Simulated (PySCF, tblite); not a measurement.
# C3H8GaNO: geometry, infrared bands and NMR shifts

Wanted: the infrared bands and NMR shifts of C3H8GaNO (`[NH3+][Ga@@H-]1[CH]=C[C@@H]1O`), by calculation.

The runs use tblite 0.8.0 and PySCF 2.14.0, with density-fitted response routines of our own; the level of theory stands in each step. All values are computed, except where a source is named. Atoms count from 0, in the outputs and in this text.

## Step 1: Starting geometry

14 atoms, charge 0, multiplicity 1; geometry from: force field or distance geometry start.

Bonds of the start (Å): N0–Ga1 1.92, Ga1–C2 1.94, C2–C3 1.39, C3–C4 1.53, C4–O5 1.40, C4–Ga1 1.83, N0–H6 1.04, N0–H7 1.05, N0–H8 1.05, Ga1–H9 1.62, C2–H10 1.09, C3–H11 1.08, C4–H12 1.12, O5–H13 0.98.

## Step 2: Geometry optimisation with GFN2-xTB

The job: settings as JSON, then the geometry in Å.

```
{"job": {"kind": "relax", "xc": "GFN2-xTB", "basis": "xTB"}, "charge": 0, "multiplicity": 1}
N      2.031700     0.239200     0.384400
Ga     0.488600    -0.879500     0.156800
C     -0.442400    -0.514000    -1.506400
C     -1.535300     0.151100    -0.963100
C     -1.084300    -0.010900     0.491500
O     -0.858500     1.240800     1.067900
H      2.882800    -0.261200     0.071400
H      1.919200     1.113600    -0.182600
H      2.132300     0.504000     1.391200
H      0.608800    -2.427400     0.615800
H     -0.180700    -0.744600    -2.534500
H     -2.418200     0.599000    -1.390700
H     -1.801500    -0.622500     1.087700
H     -1.743000     1.612000     1.288400
```

Run with:

```sh
> OMP_NUM_THREADS=1 python probes_run.py task.json out
```

One launch serves the whole session: the jobs run in the order shown.

The log of the run:

```text
step      E/eV     max force
  0    -503.73910    4.758
  1    -504.37791    1.848
  2    -504.65551    1.739
  3    -504.98620    1.318
  4    -505.18299    1.079
  5    -505.31071    0.786
  6    -505.36682    0.544
  7    -505.40755    0.570
  8    -505.44160    0.529
  9    -505.47971    0.514
 10    -505.50691    0.375
 11    -505.52370    0.364
 12    -505.53596    0.341
 13    -505.54812    0.319
 14    -505.56026    0.293
 15    -505.57139    0.226
 16    -505.58262    0.303
 17    -505.59532    0.288
 18    -505.60708    0.272
 19    -505.61358    0.181
 20    -505.61631    0.108
 21    -505.61840    0.100
 22    -505.62107    0.138
 23    -505.62440    0.163
 24    -505.62783    0.166
 25    -505.63098    0.185
 26    -505.63417    0.186
 27    -505.63794    0.216
 28    -505.64254    0.198
 29    -505.64708    0.186
 30    -505.65043    0.178
 31    -505.65275    0.136
 32    -505.65459    0.171
 33    -505.65626    0.149
 34    -505.65810    0.163
 35    -505.66025    0.124
 36    -505.66157    0.107
 37    -505.66267    0.093
 38    -505.66373    0.099
 39    -505.66486    0.098
 40    -505.66603    0.085
 41    -505.66719    0.100
 42    -505.66844    0.100
 43    -505.66985    0.095
 44    -505.67122    0.086
 45    -505.67245    0.101
 46    -505.67371    0.095
 47    -505.67520    0.108
 48    -505.67682    0.107
 49    -505.67823    0.095
 50    -505.67936    0.088
 51    -505.68048    0.122
 52    -505.68176    0.149
 53    -505.68289    0.113
 54    -505.68347    0.048
 55    -505.68372    0.040
 56    -505.68390    0.041
 57    -505.68415    0.052
 58    -505.68448    0.056
 59    -505.68482    0.048
 60    -505.68514    0.051
 61    -505.68543    0.050
 62    -505.68577    0.068
 63    -505.68621    0.075
 64    -505.68673    0.078
 65    -505.68721    0.059
 66    -505.68750    0.034
 67    -505.68762    0.026
 68    -505.68770    0.031
 69    -505.68778    0.027
 70    -505.68788    0.023
 71    -505.68796    0.025
 72    -505.68803    0.021
 73    -505.68811    0.026
 74    -505.68820    0.025
 75    -505.68830    0.030
 76    -505.68841    0.035
 77    -505.68854    0.033
 78    -505.68870    0.036
 79    -505.68886    0.029
 80    -505.68898    0.025
 81    -505.68907    0.032
 82    -505.68916    0.034
 83    -505.68929    0.031
 84    -505.68946    0.033
 85    -505.68966    0.036
 86    -505.68985    0.033
 87    -505.69003    0.038
 88    -505.69024    0.045
 89    -505.69054    0.045
 90    -505.69095    0.075
 91    -505.69152    0.067
 92    -505.69210    0.112
 93    -505.69275    0.056
 94    -505.69320    0.072
 95    -505.69355    0.040
 96    -505.69372    0.050
 97    -505.69388    0.030
 98    -505.69399    0.031
 99    -505.69422    0.042
100    -505.69453    0.086
101    -505.69499    0.093
102    -505.69586    0.086
103    -505.69694    0.131
104    -505.69813    0.110
105    -505.69887    0.122
106    -505.69992    0.111
107    -505.70113    0.134
108    -505.70238    0.068
109    -505.70316    0.075
110    -505.70338    0.103
111    -505.70347    0.159
112    -505.70390    0.038
113    -505.70402    0.028
114    -505.70424    0.033
115    -505.70440    0.027
116    -505.70469    0.044
117    -505.70510    0.067
118    -505.70567    0.063
119    -505.70620    0.058
120    -505.70656    0.042
121    -505.70676    0.037
122    -505.70686    0.044
123    -505.70703    0.052
124    -505.70739    0.070
125    -505.70775    0.063
126    -505.70823    0.063
127    -505.70883    0.053
128    -505.70964    0.066
129    -505.71082    0.158
130    -505.71074    0.248
131    -505.71311    0.213
132    -505.71451    0.134
133    -505.71653    0.087
134    -505.71708    0.078
135    -505.71734    0.054
136    -505.71749    0.044
137    -505.71753    0.022
138    -505.71757    0.015
139    -505.71760    0.018
140    -505.71762    0.018
141    -505.71766    0.014
142    -505.71769    0.013
143    -505.71772    0.018
144    -505.71777    0.022
145    -505.71782    0.021
146    -505.71787    0.014
147    -505.71790    0.011
148    -505.71792    0.012
149    -505.71794    0.008
```

Step by step: (not every step is listed)

```tsv
step	energy from step 0 (eV)	largest force (eV/Å)
0	0.0000	4.7581
1	-0.6388	1.8480
2	-0.9164	1.7388
3	-1.2471	1.3184
4	-1.4439	1.0787
5	-1.5716	0.7857
6	-1.6277	0.5440
7	-1.6685	0.5703
8	-1.7025	0.5292
21	-1.8793	0.0999
34	-1.9190	0.1634
47	-1.9361	0.1082
60	-1.9460	0.0510
73	-1.9490	0.0264
86	-1.9507	0.0328
99	-1.9551	0.0424
112	-1.9648	0.0381
125	-1.9686	0.0628
138	-1.9785	0.0147
144	-1.9787	0.0221
145	-1.9787	0.0208
146	-1.9788	0.0136
147	-1.9788	0.0108
148	-1.9788	0.0120
149	-1.9788	0.0085
```

Distances of close pairs at the start and the end, largest changes first:

```tsv
bond	before (Å)	after (Å)	change (Å)
N0–Ga1	1.919	2.184	+0.264
Ga1–C4	1.828	2.078	+0.250
Ga1–C2	1.941	2.023	+0.082
C4–O5	1.396	1.453	+0.057
C2–C3	1.390	1.340	-0.050
Ga1–H9	1.619	1.585	-0.034
N0–H8	1.046	1.018	-0.028
N0–H7	1.048	1.026	-0.023
```

The final coordinates are the input of the step that follows.

## Step 3: Infrared spectrum with GFN2-xTB

The job: settings as JSON, then the geometry in Å.

```
{"job": {"kind": "ir", "xc": "GFN2-xTB", "basis": "xTB"}, "charge": 0, "multiplicity": 1}
N      1.968787     0.194709     0.561574
Ga     0.410949    -1.249503     0.055698
C     -0.525846    -0.708129    -1.653751
C     -1.411855     0.016277    -0.956352
C     -1.178848    -0.001986     0.539758
O     -0.637459     1.265271     1.000460
H      2.625734     0.521336    -0.142929
H      1.313448     0.954019     0.775966
H      2.484332    -0.023090     1.412049
H      1.154760    -2.548854     0.574855
H     -0.577819    -0.773908    -2.737418
H     -2.225459     0.599679    -1.378461
H     -2.107985    -0.198987     1.092345
H     -1.293417     1.952693     0.834040
```

The log of the run:

```text
mode    cm-1     km/mol
  1      59.0      7.33
  2     125.4      9.12
  3     152.9      1.01
  4     193.9      3.93
  5     227.4     27.66
  6     274.0     40.78
  7     342.0     30.58
  8     363.7     23.74
  9     378.4     76.20
 10     398.4     77.86
 11     437.9     82.91
 12     481.0    187.78
 13     489.6     49.78
 14     545.6    236.00
 15     693.5     12.05
 16     774.6     17.64
 17     902.7      5.92
 18     930.4     72.16
 19     985.9     44.44
 20    1035.8     11.40
 21    1092.0     12.15
 22    1204.2     33.70
 23    1215.5    268.95
 24    1238.2     26.25
 25    1285.5     32.37
 26    1469.5     20.97
 27    1477.8     56.45
 28    1522.7    711.28
 29    1577.1    138.95
 30    2841.6    107.83
 31    2965.0     69.45
 32    2983.2    183.02
 33    3231.0     88.25
 34    3369.1     26.53
 35    3387.0      9.08
 36    3507.9      8.91
```

Which atoms move in the most intense modes:

```tsv
cm⁻¹	km/mol	atoms
481	187.8	H9 20 %, C4 19 %, C2 10 %, Ga1 10 %
546	236.0	H9 40 %, H7 24 %, H8 14 %, N0 11 %
1216	268.9	H7 23 %, H13 15 %, H8 15 %, H6 14 %
1523	711.3	H9 78 %, C3 10 %
1577	138.9	C3 44 %, C2 34 %, H9 18 %
2842	107.8	H12 93 %
2983	183.0	H11 47 %, H10 44 %
3231	88.2	H7 94 %
```

## Step 4: Nuclear shieldings: PBE0/pcSseg-1

The job, as its differences from that of step 3:

```diff
@@ -1,2 +1,2 @@
-{"job": {"kind": "ir", "xc": "GFN2-xTB", "basis": "xTB"}, "charge": 0, "multiplicity": 1}
+{"job": {"kind": "nmr", "xc": "PBE0", "basis": "pcSseg-1"}, "charge": 0, "multiplicity": 1}
 N      1.968787     0.194709     0.561574
```

With the program's defaults for keys left out, this is: GIAO PBE0/pcSseg-1 NMR shielding, non-relativistic, gas phase.

The log of the run:

```text
coarse grid: 53032 points
cycle   1  E = -2172.9989125255  dE =  2.667e-02  |g| = 1.125e+00  |ddm| = 3.483e+00
cycle   2  E = -2172.8881673146  dE =  1.107e-01  |g| = 1.382e+00  |ddm| = 1.527e+00
cycle   3  E = -2173.1436638262  dE = -2.555e-01  |g| = 1.248e-01  |ddm| = 9.986e-01
cycle   4  E = -2173.1461370750  dE = -2.473e-03  |g| = 5.914e-02  |ddm| = 1.334e-01
cycle   5  E = -2173.1466849305  dE = -5.479e-04  |g| = 1.109e-02  |ddm| = 4.579e-02
cycle   6  E = -2173.1467114291  dE = -2.650e-05  |g| = 1.944e-03  |ddm| = 1.265e-02
cycle   7  E = -2173.1467121889  dE = -7.598e-07  |g| = 9.114e-04  |ddm| = 2.289e-03
final grid: 112096 points
cycle   8  E = -2173.1467033042  dE =  2.090e-07  |g| = 1.360e-03  |ddm| = 2.499e-03
cycle   9  E = -2173.1467025755  dE =  7.287e-07  |g| = 2.184e-03  |ddm| = 2.600e-03
cycle  10  E = -2173.1467037381  dE = -1.163e-06  |g| = 2.302e-04  |ddm| = 1.687e-03
cycle  11  E = -2173.1467037517  dE = -1.354e-08  |g| = 1.265e-05  |ddm| = 2.168e-04
cycle  12  E = -2173.1467037517  dE = -3.774e-11  |g| = 4.585e-06  |ddm| = 1.929e-05
converged SCF energy = -2173.1467037517

GIAO shielding tensors (ppm)
atom      isotropic    diamagn.    paramagn.     s11        s22        s33       span
  0 N      240.987     317.512     -76.525    224.317    241.555    257.090     32.773
  1 Ga    1490.002    2635.038   -1145.036   1368.788   1457.600   1643.618    274.830
  2 C       17.567     258.142    -240.574    -95.063      0.849    146.916    241.979
  3 C       17.364     259.541    -242.177   -105.600     26.782    130.911    236.512
  4 C      100.754     249.094    -148.340     72.036    102.687    127.540     55.504
  5 O      276.558     390.278    -113.720    233.452    285.708    310.512     77.060
  6 H       30.029      29.251       0.778     23.776     25.287     41.025     17.249
  7 H       26.707      29.835      -3.128     16.674     24.090     39.356     22.682
  8 H       30.218      28.720       1.498     23.975     25.098     41.581     17.606
  9 H       25.947      26.707      -0.760     19.865     21.428     36.547     16.682
 10 H       24.288      31.662      -7.374     22.206     25.220     25.437      3.231
 11 H       23.874      32.169      -8.295     21.594     24.377     25.651      4.056
 12 H       26.634      31.430      -4.796     22.930     27.020     29.952      7.022
 13 H       30.559      32.670      -2.110     20.845     27.464     43.368     22.523
```

Run time: 52 s. Hardware: 1 thread of Arm Neoverse N1, shared host; peak memory 0.72 GiB.

The references, computed at this level on geometries of the same kind, shield at (ppm): ¹H TMS 31.72, ¹³C TMS 186.9, ¹⁵N NH3 267.7, ¹⁷O H2O 336.1. Their shielding less the atom's gives the shift. The references are single molecules in the gas phase, so shifts against H2O, NH3, PH3, H3PO4 or CFCl3 are not on the usual liquid scales and can be off by tens of ppm. Atoms listed in one row are averaged.

```tsv
atoms	environment	σ (ppm)	δ (ppm)
C3	alkene CH	17.4	169.6
C2	alkene CH	17.6	169.4
C4	allylic sp3 CH bonded to Ga and O	100.8	86.2
H11	hydrogen on an alkene CH	23.87	7.84
H10	hydrogen on an alkene CH	24.29	7.43
H9	hydrogen on a Ga bonded to 2 C, N, in a 4-membered ring	25.95	5.77
H12	hydrogen on an allylic sp3 CH bonded to Ga and O	26.63	5.08
H6, H7, H8	hydrogen on a donor nitrogen of a Lewis adduct	28.98	2.73
H13	hydrogen on an alcohol oxygen	30.56	1.16
N0	donor nitrogen of a Lewis adduct	241.0	26.7
Ga1	Ga bonded to 2 C, N, H, in a 4-membered ring	1490	–
O5	alcohol oxygen	276.6	59.5
```

Charges from the same density, by scheme (e):

```tsv
atoms	Mulliken	IAO	Hirshfeld	ESP fit
N0	-0.51	-0.61	-0.18	-0.45
Ga1	0.84	0.52	0.33	0.42
C2	-0.45	-0.41	-0.20	-0.46
C3	-0.13	-0.15	-0.09	-0.01
C4	-0.26	-0.20	-0.10	-0.16
O5	-0.49	-0.56	-0.23	-0.62
```

Mayer bond orders: N0–Ga1 0.33, Ga1–C2 0.77, C2–C3 1.81, C3–C4 0.96, C4–O5 0.83, C4–Ga1 0.66.

Ring of atoms Ga1, C2, C3, C4: NICS(0) 0.9, NICS(1) -3.1, NICS(1)zz 0.7 ppm (means of both faces).

The two faces differ (NICS(1)zz 3.3 and -1.9 ppm).

Orbitals, density, ELF and potential are computed afterwards from the orbital file.

Frontier orbitals at PBE0/pcSseg-1, with the share of their density that lies nearest to each atom:

```tsv
orbital	energy (eV)	lies on
HOMO	-6.61	C4 44 %; Ga1 17 %; H9, H12 about 6 % each
LUMO	0.26	C2, C3 about 20 % each; Ga1 12 %; H6 12 %
```

ELF in a plane through or near 6 of the atoms.

Ten even steps from ' ' (0.00) to '@' (1.00):
```
                                                        
                                                        
                                                        
                                ::::..                  
                        ::::::==%%%%##                  
                      ..**####%%@@@@%%..                
                ..--..  **%%####@@%%==                  
          ==++--==@@@@--::%%%%%%==                      
        --##%%####@@@@##  --==--......--**##++..        
        ::**##%%--::##++      ..++++++@@@@@@@@**        
          ::--**++**%%++..    ::**....@@@@@@@@**        
              --**##**::..--++**%%%%++**####**..        
              ..::::....--##%%++--**##--....            
                      ..++%%%%**::++**--                
                      ..==######%%@@%%++                
                        ..::::--**%%%%++                
                                ..====..                
                                                        
                                                        
                                                        
```
The map spans 10.8 Å across and 9.8 Å up, centred on the molecule. Atoms in the plane (x, y in Å): N0 (-2.0, 0.1), C2 (1.0, -1.5), C3 (1.7, -0.4), H7 (-1.4, 0.9), H11 (2.6, -0.1), H13 (1.1, 2.2).

On the surface of density 0.002 e/bohr³ the electrostatic potential runs from -1.22 V near O5 to 2.19 V near H6.

## Step 5: Results

| quantity | value |
| --- | --- |
| strongest single infrared mode (GFN2-xTB) | 1523 cm⁻¹, 711 km/mol |
| zero-point energy (GFN2-xTB) | 63.1 kcal/mol |
| ¹³C shifts against TMS (PBE0/pcSseg-1) | 169.6, 169.4, 86.2 ppm |
| ¹H shifts against TMS (PBE0/pcSseg-1, means over atoms taken as alike) | 7.84, 7.43, 5.77, 5.08, 2.73, 1.16 ppm |
| ¹⁵N shifts against NH3 (PBE0/pcSseg-1) | 26.7 ppm |
| ¹⁷O shifts against H2O (PBE0/pcSseg-1) | 59.5 ppm |
| shieldings of Ga (PBE0/pcSseg-1) | Ga1 1490.0 ppm |
| surface potential, least and greatest | -1.22 V and 2.19 V |

Over 149 steps the energy fell by 1.979 eV; of the close pairs, N0–Ga1 changed most, 1.919 to 2.184 Å. No mode is imaginary among the 36: a minimum at this level. The strongest single mode, at 1523 cm⁻¹, moves mainly H9. GFN2-xTB is a fitted tight-binding method: band positions and strengths are rough. Its intensities can rank the bands wrongly. At PBE0/pcSseg-1: The largest span, 275 ppm, is at Ga1, where the paramagnetic term is -1145 ppm. Spin-orbit coupling is left out, which matters for shieldings and couplings at and beside the heavy atoms.
